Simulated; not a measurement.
**HfAl3N: what a guessed cell relaxes into**

Aim: relax a trial structure of HfAl3N and see where it ends.

Program: an electronic-structure code. Level of theory: DFT PBE, scalar-relativistic, plane waves, PAW. These are calculated values, not measurements.

### 1 Starting point

The structure is orthorhombic, space group Pmmm (No. 47). Conventional cell: a = 3.951 Å, b = 4.078 Å, c = 4.293 Å, α = 90.00°, β = 90.00°, γ = 90.00°. Hf (site symmetry mmm) has 6 Al at 1.98 to 2.15 Å as nearest neighbours. Al (site symmetry mmm) has 2 Hf at 1.98 Å as nearest neighbours. Al (site symmetry mmm) has 2 Hf at 2.15 Å and 4 N at 2.84 Å as nearest neighbours. Al (site symmetry mmm) is surrounded by 2 Hf at 2.04 Å and 4 Al at 2.84 Å and 4 N at 2.92 Å. Around N (site symmetry mmm) lie 12 Al at 2.84 to 2.96 Å.

As a file:

```cif
data_structure
_symmetry_space_group_name_H-M 'Pmmm'
_symmetry_Int_Tables_number 47
_cell_length_a 3.9509
_cell_length_b 4.0783
_cell_length_c 4.2934
_cell_angle_alpha 90.000
_cell_angle_beta 90.000
_cell_angle_gamma 90.000
_cell_volume 69.18
loop_
_atom_site_label
_atom_site_type_symbol
_atom_site_symmetry_multiplicity
_atom_site_Wyckoff_symbol
_atom_site_fract_x
_atom_site_fract_y
_atom_site_fract_z
_atom_site_occupancy
Hf1 Hf 1 h 0.50000 0.50000 0.50000 1
Al1 Al 1 g 0.00000 0.50000 0.50000 1
Al2 Al 1 f 0.50000 0.50000 0.00000 1
Al3 Al 1 d 0.50000 0.00000 0.50000 1
N1 N 1 a 0.00000 0.00000 0.00000 1
```

Recipe of the guess: species swapped into a database cell of TiPbO3 (Pmmm, No. 47), with Hf on the Ti sites, N on the Pb sites and Al on the O sites. Lengths come from tabulated atomic sizes and are only a guess.

### 2 The guess as it stands, on a coarse mesh

Input file input.yaml:

```yaml
crystal:
  lattice:
    - [3.95087075, 0.0, 0.0]
    - [0.0, 4.07831819, 0.0]
    - [0.0, 0.0, 4.29344944]
  atoms:
    - { symbol: Hf, position: [0.5, 0.5, 0.5] }
    - { symbol: Al, position: [0.0, 0.5, 0.5] }
    - { symbol: Al, position: [0.5, 0.5, 0.0] }
    - { symbol: Al, position: [0.5, 0.0, 0.5] }
    - { symbol: "N", position: [0.0, 0.0, 0.0] }
basis:
  ecutwfc: 420
kpoints:
  mp_grid: { grid: [4, 4, 4] }
hamiltonian:
  xc: pbe
scf:
  occupations: { method: gaussian, width: 0.1 }
  lower_state_search: "off"
output:
  forces: true
  stress: true
  eigenvalues: true
```

Started as:

```bash
$ dft run input.yaml --threads 1 --pin off --max-ram 2560MiB --backend cpu --events-out ev --progress --plain --runs-dir out
```

Output, shortened:

```text
Warning: RAYON_NUM_THREADS=1 ignored (pool sized by the plan → 1); use --threads N
[...]
Pseudopotentials: kind: paw
Pseudopotential: Hf, paw, valence charge 26, recommended cutoff 420 eV (normal), Hf.paw
Pseudopotential: Al, paw, valence charge 3, recommended cutoff 420 eV (normal), Al.paw
Pseudopotential: N, paw, valence charge 5, recommended cutoff 420 eV (normal), N.paw
Functional definition: PBE
[...]
Crystal: 5 atoms, lattice volume = 69.180 Å³
Basis set: ecut = 420 eV, 1359 PW (Γ), exchange–correlation on 54×60×60 points (8 copies of the dense FFT grid, shifted against one another)
Bands: 25, of which v1, the nominal top of the filled ones, is band 20 counted from 1 (19 counted from 0)
Symmetry: 8 space group operations
[...]
SCF converged after 10 iterations
Free energy (F): -17696.186863 eV
[...]
E sigma→0 (E₀):  -17696.164776 eV
Entropy (-TS):   -0.044175 eV (-8.835 meV/atom)
Fermi energy:    11.759637 eV
[...]
--- Forces (eV/Å), atoms counted from 1 ---
  atom   1  Hf     0.00000000     0.00000000     0.00000000
  atom   2  Al     0.00000000     0.00000000     0.00000000
  atom   3  Al     0.00000000     0.00000000     0.00000000
  atom   4  Al    -0.00000000    -0.00000000     0.00000000
  atom   5  N     -0.00000000    -0.00000000     0.00000000
[...]
--- Stress (GPa, compression-positive) ---
       93.790102      -0.000000      -0.000000
       -0.000000      81.297879      -0.000000
       -0.000000      -0.000000      58.610195
  P = ⅓ Tr σ = 77.8994 GPa (778.994 kbar)
--- Band table (eV; the first three rows and the last of 27) ---
[... band rows left out ...]
[...]
```

It took 3 s on 1 thread of Intel Xeon at 2.70GHz, shared host; peak memory 0.38 GiB.

The probe gives pressure 77.9 GPa, largest force 0.00 eV/Å, gap on this mesh none (metal). A guess like this is first relaxed loosely on the coarse mesh.

### 3 Rough relaxation on the coarse mesh

input.yaml, as its differences from that of step 2:

```diff
@@ -24 +24,6 @@
   eigenvalues: true
+relax:
+  adjacent_minimum: "off"
+  f_tol: 0.04
+  max_steps: 70
+  cell: { stress_tol: 0.4 }
```

Started as:

```bash
$ dft run input.yaml --threads 1 --pin off --max-ram 2560MiB --backend cpu --events-out ev --progress --plain --runs-dir out
```

Output:

```text
Warning: RAYON_NUM_THREADS=1 ignored (pool sized by the plan → 1); use --threads N
Engine: dft, x86_64-unknown-linux-gnu
[... 5 set-up lines as earlier in the session ...]
  parameter kappa = 0.804
  parameter beta = 0.06672455060314922
  exchange = pbe_x(kappa = kappa, mu = beta*pi^2/3)
  correlation = pbe_c(beta = beta)
Crystal: 5 atoms, lattice volume = 69.180 Å³
Basis set: ecut = 420 eV, 1359 PW (Γ), exchange–correlation on 54×60×60 points (8 copies of the dense FFT grid, shifted against one another)
Bands: 25, of which v1, the nominal top of the filled ones, is band 20 counted from 1 (19 counted from 0)
[... 1 set-up line as earlier in the session ...]
Space group: Pmmm (ITA 47), of the structure as read, at distance tolerance 4.1e-5 Å
k-points: 27 of 64
Non-local potential: Hf, projectors of the file, l = 0: 3, l = 1: 2, l = 2: 2, l = 3: 3
Non-local potential: Al, projectors of the file, l = 0: 2, l = 1: 2, l = 2: 1
Non-local potential: N, projectors of the file, l = 0: 2, l = 1: 2, l = 2: 1
PAW form: soft (Blöchl's): semilocal exchange-correlation on the pseudo side does not see the compensation charge
PAW one-centre angular grid: Hf, 590 points (default); XC on 64 Gauss nodes
PAW one-centre angular grid: Al, 110 points (default); XC on 64 Gauss nodes
PAW one-centre angular grid: N, 110 points (default); XC on 64 Gauss nodes
Initial density: superposition of atomic densities (neutral atoms: chi_scale 0, normalization atom), corrected by the library's trained network
Initial wavefunctions: pseudopotential atomic-orbital guess
Functional: x = pbe(κ = 0.804, μ = 0.2195149727645171), c = pbe(β = 0.06672455060314922)
SCF iter   1: F=—  HF=-17696.569138 eV  |F-HF|=—  |Δ(HF+E_count)|=         —  Δρ=5.30e-2  dr2=4.00e0  ethr=1.77e-3  ⟨swp⟩=5.7  Hψ=3126  notcnv=0
preconditioner: auto → Kerker (q_TF=auto, 2.490 Å⁻¹)  [metal: Δε(μ)=0.007 eV  Ē_g=8.560 eV  σ=0.100 eV  W_gap=0.04  n_scr=18 (ndim 8)  ℏωp=25.3 eV  f_vac=0.000  D(μ)=6.50/eV (n_scr^D=80)]
SCF iter   2: F=—  HF=-17696.283961 eV  |F-HF|=—  |Δ(HF+E_count)|=   2.85e-1  Δρ=2.78e-2  dr2=1.23e0  ethr=1.77e-3  ⟨swp⟩=2.0  Hψ=995  notcnv=0
SCF iter   3: F=—  HF=-17696.215132 eV  |F-HF|=—  |Δ(HF+E_count)|=   6.88e-2  Δρ=6.44e-3  dr2=2.13e-2  ethr=1.77e-3  ⟨swp⟩=2.1  Hψ=1183  notcnv=0
SCF iter   4: F=—  HF=-17696.187879 eV  |F-HF|=—  |Δ(HF+E_count)|=   2.73e-2  Δρ=3.40e-3  dr2=9.16e-3  ethr=5.34e-5  ⟨swp⟩=2.0  Hψ=1418  notcnv=0  defer=1
SCF iter   5: F=—  HF=-17696.187095 eV  |F-HF|=—  |Δ(HF+E_count)|=   7.84e-4  Δρ=1.21e-3  dr2=1.10e-3  ethr=2.29e-5  ⟨swp⟩=2.0  Hψ=1093  notcnv=0  defer=1
SCF iter   6: F=—  HF=-17696.186969 eV  |F-HF|=—  |Δ(HF+E_count)|=   1.26e-4  Δρ=3.97e-4  dr2=1.32e-4  ethr=2.76e-6  ⟨swp⟩=1.0  Hψ=682  notcnv=0  defer=1
SCF iter   7: F=—  HF=-17696.186953 eV  |F-HF|=—  |Δ(HF+E_count)|=   1.54e-5  Δρ=1.12e-4  dr2=1.22e-5  ethr=3.30e-7  ⟨swp⟩=2.5  Hψ=1123  notcnv=0  defer=1
SCF iter   8: F=—  HF=-17696.186864 eV  |F-HF|=—  |Δ(HF+E_count)|=   8.96e-5  Δρ=4.19e-5  dr2=1.49e-6  ethr=3.04e-8  ⟨swp⟩=2.0  Hψ=1073  notcnv=0  defer=1
SCF iter   9: F=—  HF=-17696.186863 eV  |F-HF|=—  |Δ(HF+E_count)|=   1.67e-7  Δρ=2.41e-5  dr2=3.13e-7  ethr=3.72e-9  ⟨swp⟩=2.0  Hψ=1059  notcnv=0  defer=1
SCF iter  10: F=-17696.186863 eV  HF=-17696.186863 eV  |F-HF|=4.38e-9  |Δ(HF+E_count)|=   5.65e-8  Δρ=4.46e-6  dr2=1.07e-8  ethr=2.50e-10  ⟨swp⟩=4.4  Hψ=2443  notcnv=0
SCF 1 converged in 10 iterations: F = -17696.186863 eV  dr2 = 1.07e-8
relax step   1: F+E_penalty+E_count = -17696.18686337 eV  Δ(F+E_penalty+E_count) = +0.000e0 eV  max|allowed force component| = 3.960e-29 eV/Å  Δτ_max = 0.0000 Å  P = +77.899 GPa  Ω = 69.180 Å³  (10 SCF iters, dr2 threshold 1.00e-7 eV, accepted)
Crystal: 5 atoms, lattice volume = 78.016 Å³
Basis set: ecut = 420 eV, 1537 PW (Γ), exchange–correlation on 54×60×60 points (8 copies of the dense FFT grid, shifted against one another)
Initial density: handed on by an earlier stage of this run
Initial wavefunctions: those handed on with the density
SCF iter   1: F=—  HF=-17700.904776 eV  |F-HF|=—  |Δ(HF+E_count)|=         —  Δρ=7.41e-2  dr2=1.08e1  ethr=3.10e-3  ⟨swp⟩=6.7  Hψ=2837  notcnv=0
preconditioner: auto → Kerker (q_TF=auto, 2.441 Å⁻¹)  [metal: Δε(μ)=0.018 eV  Ē_g=8.104 eV  σ=0.100 eV  W_gap=0.10  n_scr=18 (ndim 8)  ℏωp=23.8 eV  f_vac=0.000  D(μ)=8.59/eV (n_scr^D=120)]
SCF iter   2: F=—  HF=-17700.278548 eV  |F-HF|=—  |Δ(HF+E_count)|=   6.26e-1  Δρ=3.87e-2  dr2=3.27e0  ethr=3.10e-3  ⟨swp⟩=2.0  Hψ=981  notcnv=0  defer=3
SCF iter   3: F=—  HF=-17700.049996 eV  |F-HF|=—  |Δ(HF+E_count)|=   2.29e-1  Δρ=1.29e-2  dr2=3.04e-1  ethr=3.10e-3  ⟨swp⟩=2.0  Hψ=1209  notcnv=0  defer=3
SCF iter   4: F=—  HF=-17699.914279 eV  |F-HF|=—  |Δ(HF+E_count)|=   1.36e-1  Δρ=6.00e-3  dr2=5.78e-2  ethr=7.59e-4  ⟨swp⟩=2.3  Hψ=1438  notcnv=0
SCF iter   5: F=—  HF=-17699.913318 eV  |F-HF|=—  |Δ(HF+E_count)|=   9.62e-4  Δρ=2.83e-3  dr2=8.05e-3  ethr=1.44e-4  ⟨swp⟩=2.1  Hψ=1048  notcnv=0
SCF iter   6: F=—  HF=-17699.912828 eV  |F-HF|=—  |Δ(HF+E_count)|=   4.89e-4  Δρ=5.93e-4  dr2=5.13e-4  ethr=2.01e-5  ⟨swp⟩=2.1  Hψ=850  notcnv=0
SCF iter   7: F=—  HF=-17699.912794 eV  |F-HF|=—  |Δ(HF+E_count)|=   3.44e-5  Δρ=2.19e-4  dr2=5.50e-5  ethr=1.28e-6  ⟨swp⟩=2.0  Hψ=1159  notcnv=0
SCF iter   8: F=—  HF=-17699.912849 eV  |F-HF|=—  |Δ(HF+E_count)|=   5.50e-5  Δρ=6.82e-5  dr2=5.60e-6  ethr=1.38e-7  ⟨swp⟩=2.0  Hψ=1084  notcnv=0
SCF iter   9: F=-17699.912849 eV  HF=-17699.912849 eV  |F-HF|=1.83e-7  |Δ(HF+E_count)|=   4.72e-8  Δρ=1.43e-5  dr2=1.90e-7  ethr=1.25e-9  ⟨swp⟩=5.9  Hψ=3710  notcnv=0
SCF 2 converged in 9 iterations: F = -17699.912849 eV  dr2 = 1.90e-7
relax step   2: F+E_penalty+E_count = -17699.91284854 eV  Δ(F+E_penalty+E_count) = -3.726e0 eV  max|allowed force component| = 9.940e-30 eV/Å  Δτ_max = 0.0000 Å  P = +53.734 GPa  Ω = 78.016 Å³  energy of the carried Pulay correction = -9.106e-3 eV  (9 SCF iters, dr2 threshold 5.00e-7 eV, accepted)
Crystal: 5 atoms, lattice volume = 87.493 Å³
Basis set: ecut = 420 eV, 1727 PW (Γ), exchange–correlation on 54×60×60 points (8 copies of the dense FFT grid, shifted against one another)
SCF iter   1: F=—  HF=-17703.335601 eV  |F-HF|=—  |Δ(HF+E_count)|=         —  Δρ=6.80e-2  dr2=1.03e1  ethr=3.10e-3  ⟨swp⟩=6.9  Hψ=2855  notcnv=0
preconditioner: auto → Kerker (q_TF=auto, 2.395 Å⁻¹)  [metal: Δε(μ)=0.021 eV  Ē_g=7.879 eV  σ=0.100 eV  W_gap=0.12  n_scr=18 (ndim 8)  ℏωp=22.5 eV  f_vac=0.000  D(μ)=9.92/eV (n_scr^D=138)]
SCF iter   2: F=—  HF=-17702.790130 eV  |F-HF|=—  |Δ(HF+E_count)|=   5.45e-1  Δρ=3.72e-2  dr2=3.31e0  ethr=3.10e-3  ⟨swp⟩=1.8  Hψ=931  notcnv=0  defer=2
SCF iter   3: F=—  HF=-17702.650252 eV  |F-HF|=—  |Δ(HF+E_count)|=   1.40e-1  Δρ=1.12e-2  dr2=2.05e-1  ethr=3.10e-3  ⟨swp⟩=2.0  Hψ=1172  notcnv=0  defer=2
SCF iter   4: F=—  HF=-17702.530045 eV  |F-HF|=—  |Δ(HF+E_count)|=   1.20e-1  Δρ=5.08e-3  dr2=2.05e-2  ethr=5.12e-4  ⟨swp⟩=2.2  Hψ=1432  notcnv=0  defer=1
SCF iter   5: F=—  HF=-17702.532770 eV  |F-HF|=—  |Δ(HF+E_count)|=   2.73e-3  Δρ=2.15e-3  dr2=3.70e-3  ethr=5.12e-5  ⟨swp⟩=2.3  Hψ=1270  notcnv=0
SCF iter   6: F=—  HF=-17702.532702 eV  |F-HF|=—  |Δ(HF+E_count)|=   6.86e-5  Δρ=7.70e-4  dr2=4.63e-4  ethr=9.24e-6  ⟨swp⟩=2.0  Hψ=934  notcnv=0
SCF iter   7: F=—  HF=-17702.532682 eV  |F-HF|=—  |Δ(HF+E_count)|=   1.95e-5  Δρ=3.98e-4  dr2=1.13e-4  ethr=1.16e-6  ⟨swp⟩=2.7  Hψ=1199  notcnv=0
SCF iter   8: F=—  HF=-17702.532553 eV  |F-HF|=—  |Δ(HF+E_count)|=   1.29e-4  Δρ=1.05e-4  dr2=6.24e-6  ethr=2.82e-7  ⟨swp⟩=2.0  Hψ=1208  notcnv=0
SCF iter   9: F=-17702.532551 eV  HF=-17702.532551 eV  |F-HF|=1.88e-7  |Δ(HF+E_count)|=   2.06e-6  Δρ=2.06e-5  dr2=2.96e-7  ethr=1.25e-9  ⟨swp⟩=5.7  Hψ=3761  notcnv=0
SCF 3 converged in 9 iterations: F = -17702.532551 eV  dr2 = 2.96e-7
relax step   3: F+E_penalty+E_count = -17702.53255089 eV  Δ(F+E_penalty+E_count) = -2.620e0 eV  max|allowed force component| = 1.010e-29 eV/Å  Δτ_max = 0.0000 Å  P = +34.052 GPa  Ω = 87.493 Å³  energy of the carried Pulay correction = -1.775e-2 eV  (9 SCF iters, dr2 threshold 5.00e-7 eV, accepted)
[... from here on, the SCF cycles and remarks between the steps are left out ...]
relax step   4: F+E_penalty+E_count = -17704.31463230 eV  Δ(F+E_penalty+E_count) = -1.782e0 eV  max|allowed force component| = 8.204e-29 eV/Å  Δτ_max = 0.0000 Å  P = +19.929 GPa  Ω = 98.142 Å³  energy of the carried Pulay correction = -2.631e-2 eV  (9 SCF iters, dr2 threshold 5.00e-7 eV, accepted)
relax step   5: F+E_penalty+E_count = -17705.42538992 eV  Δ(F+E_penalty+E_count) = -1.111e0 eV  max|allowed force component| = 2.019e-29 eV/Å  Δτ_max = 0.0000 Å  P = +8.683 GPa  Ω = 110.918 Å³  energy of the carried Pulay correction = -3.531e-2 eV  (10 SCF iters, dr2 threshold 5.00e-7 eV, accepted)
relax step   6: F+E_penalty+E_count = -17705.77568785 eV  Δ(F+E_penalty+E_count) = -3.503e-1 eV  max|allowed force component| = 5.030e-29 eV/Å  Δτ_max = 0.0000 Å  P = +0.739 GPa  Ω = 123.213 Å³  energy of the carried Pulay correction = -4.285e-2 eV  (10 SCF iters, dr2 threshold 5.00e-7 eV, accepted)
relax step   7: F+E_penalty+E_count = -17705.77987472 eV  Δ(F+E_penalty+E_count) = -4.187e-3 eV  max|allowed force component| = 1.004e-29 eV/Å  Δτ_max = 0.0000 Å  P = -0.006 GPa  Ω = 124.489 Å³  energy of the carried Pulay correction = -4.356e-2 eV  (7 SCF iters, dr2 threshold 5.00e-7 eV, accepted)
relax step   8: F+E_penalty+E_count = -17706.50975535 eV  Δ(F+E_penalty+E_count) = -7.299e-1 eV  max|allowed force component| = 1.018e-29 eV/Å  Δτ_max = 0.0000 Å  P = +5.670 GPa  Ω = 124.489 Å³  stress off target by 6.85e0 GPa  SCF on the basis re-selected at this cell (its energy is not comparable with the rows above)  (10 SCF iters)
relax step   9: F+E_penalty+E_count = -17706.77443409 eV  Δ(F+E_penalty+E_count) = -2.647e-1 eV  max|allowed force component| = 1.006e-29 eV/Å  Δτ_max = 0.0000 Å  P = +2.392 GPa  Ω = 135.218 Å³  energy of the carried Pulay correction = -8.388e-3 eV  (10 SCF iters, dr2 threshold 5.00e-7 eV, accepted)
relax step  10: F+E_penalty+E_count = -17706.82106627 eV  Δ(F+E_penalty+E_count) = -4.663e-2 eV  max|allowed force component| = 4.110e-29 eV/Å  Δτ_max = 0.0000 Å  P = -0.821 GPa  Ω = 149.913 Å³  energy of the carried Pulay correction = -2.572e-2 eV  (10 SCF iters, dr2 threshold 5.00e-7 eV, accepted)
relax step  11: F+E_penalty+E_count = -17706.83694785 eV  Δ(F+E_penalty+E_count) = -1.588e-2 eV  max|allowed force component| = 2.023e-29 eV/Å  Δτ_max = 0.0000 Å  P = -0.054 GPa  Ω = 145.867 Å³  energy of the carried Pulay correction = -2.109e-2 eV  (8 SCF iters, dr2 threshold 5.00e-7 eV, accepted)
iter 1 solved again at ethr=7.51e-6 eV; its pass at ethr=3.10e-3 eV (dr2=3.01e-3 eV) is discarded
SCF iter   1: F=—  HF=-17706.860619 eV  |F-HF|=—  |Δ(HF+E_count)|=         —  Δρ=7.92e-4  dr2=1.33e-3  ethr=7.51e-6  ⟨swp⟩=2.3  Hψ=4184  notcnv=0
preconditioner: auto → Kerker (q_TF=auto, 2.199 Å⁻¹)  [metal: Δε(μ)=0.043 eV  Ē_g=7.787 eV  σ=0.100 eV  W_gap=0.23  n_scr=26 (ndim 8)  ℏωp=17.4 eV  f_vac=0.000  D(μ)=12.13/eV (n_scr^D=146)]
SCF iter   2: F=—  HF=-17706.860749 eV  |F-HF|=—  |Δ(HF+E_count)|=   1.30e-4  Δρ=3.56e-4  dr2=2.22e-4  ethr=3.33e-6  ⟨swp⟩=1.0  Hψ=675  notcnv=0
SCF iter   3: F=—  HF=-17706.860821 eV  |F-HF|=—  |Δ(HF+E_count)|=   7.17e-5  Δρ=4.71e-5  dr2=2.69e-6  ethr=5.54e-7  ⟨swp⟩=1.4  Hψ=689  notcnv=0
SCF iter   4: F=—  HF=-17706.860753 eV  |F-HF|=—  |Δ(HF+E_count)|=   6.75e-5  Δρ=2.47e-5  dr2=9.03e-7  ethr=6.71e-9  ⟨swp⟩=2.0  Hψ=1225  notcnv=0
SCF iter   5: F=—  HF=-17706.860753 eV  |F-HF|=—  |Δ(HF+E_count)|=   3.30e-7  Δρ=1.33e-5  dr2=2.98e-7  ethr=2.26e-9  ⟨swp⟩=2.0  Hψ=1181  notcnv=0
SCF iter   6: F=—  HF=-17706.860753 eV  |F-HF|=—  |Δ(HF+E_count)|=   6.24e-8  Δρ=2.20e-6  dr2=1.95e-8  ethr=7.45e-10  ⟨swp⟩=1.0  Hψ=675  notcnv=0
SCF iter   7: F=-17706.860753 eV  HF=-17706.860753 eV  |F-HF|=4.44e-10  |Δ(HF+E_count)|=  3.60e-10  Δρ=6.71e-7  dr2=7.47e-10  ethr=8.00e-12  ⟨swp⟩=4.2  Hψ=2398  notcnv=0
SCF 12 converged in 7 iterations: F = -17706.860753 eV  dr2 = 7.47e-10
relax step  12: F+E_penalty+E_count = -17706.86075289 eV  Δ(F+E_penalty+E_count) = -2.381e-2 eV  max|allowed force component| = 2.027e-29 eV/Å  Δτ_max = 0.0000 Å  P = +0.049 GPa  Ω = 145.867 Å³  stress off target by 8.93e-2 GPa  SCF on the basis re-selected at this cell (its energy is not comparable with the rows above)  (7 SCF iters)
basis re-selected at this cell: Δ(F+E_penalty+E_count) = -2.381e-2 eV, ΔP = +0.103 GPa vs the last step (what re-selecting the basis moved, of the pressure what is left beyond the Pulay correction that the steps carried, after the strain that the cell walked since its last selection, with what the two solves' SCF thresholds leave and, on support functions, any second-order correction that the steps lacked; it is no measure of the basis error at this ecutwfc). This SCF's stress stands 8.93e-2 GPa from its target on what of the cell is left free (relax.cell.stress_tol is 4.00e-1 GPa) and its largest allowed force component is 2.03e-29 eV/Å (relax.f_tol is 4.00e-2 eV/Å): within both
SCF converged after 7 iterations
Free energy (F): -17706.860753 eV
Harris-Foulkes:  -17706.860753 eV  (|F-HF|=4.44e-10)
Internal energy: -17706.799981 eV  (E = F + TS)
E sigma→0 (E₀):  -17706.830367 eV
Entropy (-TS):   -0.060772 eV (-12.154 meV/atom)
Fermi energy:    3.763545 eV
--- Per-component energies (eV) ---
  E_band       = -370.835008
  E_kinetic    = 601.483280
  E_local      = -9084.187807  (includes V_loc(G=0)·N_el)
  E_nonlocal   = -1161.653529
  E_hartree    = 4147.856991
  E_xc         = -467.469853
  E_vxc        = -413.058797  (∫ρ·V_xc dr)
  E_paw        = -8456.384241  (= ΣΔE_a)
  E_vpaw       = 1390.867298  (= ΣTr[D̂ρ^β])
  E_aug_tail   = 0.000069  (compensation charges beyond the density's cutoff)
  E_ewald      = -3286.444890
  E_smearing   = -0.060772  (= −TS)
  E_closure    = -0.000000  (closes the sum)
  Σ components = -17706.860753   (vs F -17706.860753, Δ=0.00e0)
--- Forces (eV/Å), atoms counted from 1 ---
  atom   1  Hf     0.00000000    -0.00000000     0.00000000
  atom   2  Al     0.00000000     0.00000000     0.00000000
  atom   3  Al     0.00000000    -0.00000000     0.00000000
  atom   4  Al    -0.00000000     0.00000000     0.00000000
  atom   5  N     -0.00000000    -0.00000000     0.00000000
  max |Σ_I F_I| component: 2.48e-29 eV/Å
--- Stress (GPa, compression-positive) ---
        0.089329      -0.000000      -0.000000
       -0.000000       0.051442      -0.000000
       -0.000000      -0.000000       0.004775
  P = ⅓ Tr σ = 0.0485 GPa (0.485 kbar)
--- Band table (eV; the first three rows and the last of 27) ---
  k-point 0: bands = ["-57.6279", "-26.4116", "-26.4113", "-26.4109", "-7.9185", "-7.6481", "-7.6284", "-7.6283", "-7.6283", "-7.6155", "-7.6155", "-7.6154", "-2.7162", "0.2613", "0.2613", "2.6427", "2.6455", "2.6477", "4.3425", "4.3445", "4.3461", "4.6573", "4.6583", "4.6591", "7.2592"]
  k-point 1: bands = ["-57.6279", "-26.4131", "-26.4116", "-26.4113", "-7.9094", "-7.6481", "-7.6285", "-7.6283", "-7.6282", "-7.6166", "-7.6154", "-7.6154", "-2.5037", "0.0670", "0.3156", "2.7325", "2.7343", "2.8119", "3.5950", "4.2464", "4.2488", "4.3486", "4.3491", "4.6882", "6.4240"]
  k-point 2: bands = ["-57.6278", "-26.4152", "-26.4116", "-26.4112", "-7.9005", "-7.6482", "-7.6285", "-7.6282", "-7.6281", "-7.6176", "-7.6154", "-7.6153", "-2.2443", "-0.1602", "0.3728", "2.6763", "2.8400", "2.8411", "3.4282", "4.0281", "4.0322", "4.2067", "4.2077", "4.7199", "5.9353"]
  k-point 26: bands = ["-57.6277", "-26.4159", "-26.4156", "-26.4152", "-7.8801", "-7.6479", "-7.6281", "-7.6281", "-7.6280", "-7.6175", "-7.6174", "-7.6174", "0.3096", "0.3229", "0.3231", "0.3233", "1.8148", "1.8161", "1.8172", "3.2808", "3.2824", "4.1525", "4.1544", "4.1559", "8.6664"]
--- Relaxed structure (10 steps of the walk, 10 accepted, 2 SCFs on fresh bases) ---
  F+E_penalty+E_count = -17706.86075289 eV   max|allowed force component| = 2.027e-29 eV/Å   (the final SCF, on the basis selected at the relaxed cell)
  cell:  # Å, volume = 145.8673 Å³
    - [5.261248546213493, -4.5412576753096135e-33, -1.2247345532823606e-16]
    - [-9.570551115822879e-35, 5.263836966663092, -1.927701948217026e-32]
    - [-1.3309308794621544e-16, -2.0293882096676959e-32, 5.267041145588989]
  atoms:
    - { symbol: Hf, position: [0.5, 0.5, 0.5] }
    - { symbol: Al, position: [0.0, 0.5, 0.5] }
    - { symbol: Al, position: [0.5, 0.5, 0.0] }
    - { symbol: Al, position: [0.5, 5.683898979501575e-37, 0.5] }
    - { symbol: N, position: [1.8501922380796527e-35, -2.9341831445895316e-37, -7.418412301374843e-68] }
```

Run time: 59 s. Hardware: 1 thread of Intel Xeon at 2.70GHz, shared host; peak memory 0.46 GiB.

The steps of the relaxation:

```csv
step,E - E(step 1) (eV/cell),largest force component (eV/Å),pressure (GPa),volume (Å³)
1,0.0000,0.0000,77.90,69.18
2,-3.7260,0.0000,53.73,78.02
3,-6.3457,0.0000,34.05,87.49
4,-8.1278,0.0000,19.93,98.14
5,-9.2385,0.0000,8.68,110.92
6,-9.5888,0.0000,0.74,123.21
7,-9.5930,0.0000,-0.01,124.49
8,-10.3229,0.0000,5.67,124.49
9,-10.5876,0.0000,2.39,135.22
10,-10.6342,0.0000,-0.82,149.91
11,-10.6501,0.0000,-0.05,145.87
12,-10.6739,0.0000,0.05,145.87
```

Step 1 is the start. Steps 8, 12 each repeat the geometry before them on a plane-wave basis chosen anew, so the energy can jump there without any move.

|  | before | after | change |
| --- | --- | --- | --- |
| a (Å) | 3.951 | 5.261 | +33.2 % |
| b (Å) | 4.078 | 5.264 | +29.1 % |
| c (Å) | 4.293 | 5.267 | +22.7 % |
| volume (Å³/atom) | 13.84 | 29.17 | +110.9 % |
| shortest distance (Å) | 1.975 | 2.631 | +33.2 % |
| space group (0.01 Å) | Pmmm | Pm-3m | changed |

Forces and stress were held to the start's 8 operations: a distortion of lower symmetry was not tested.

[end of part 1 of 2]
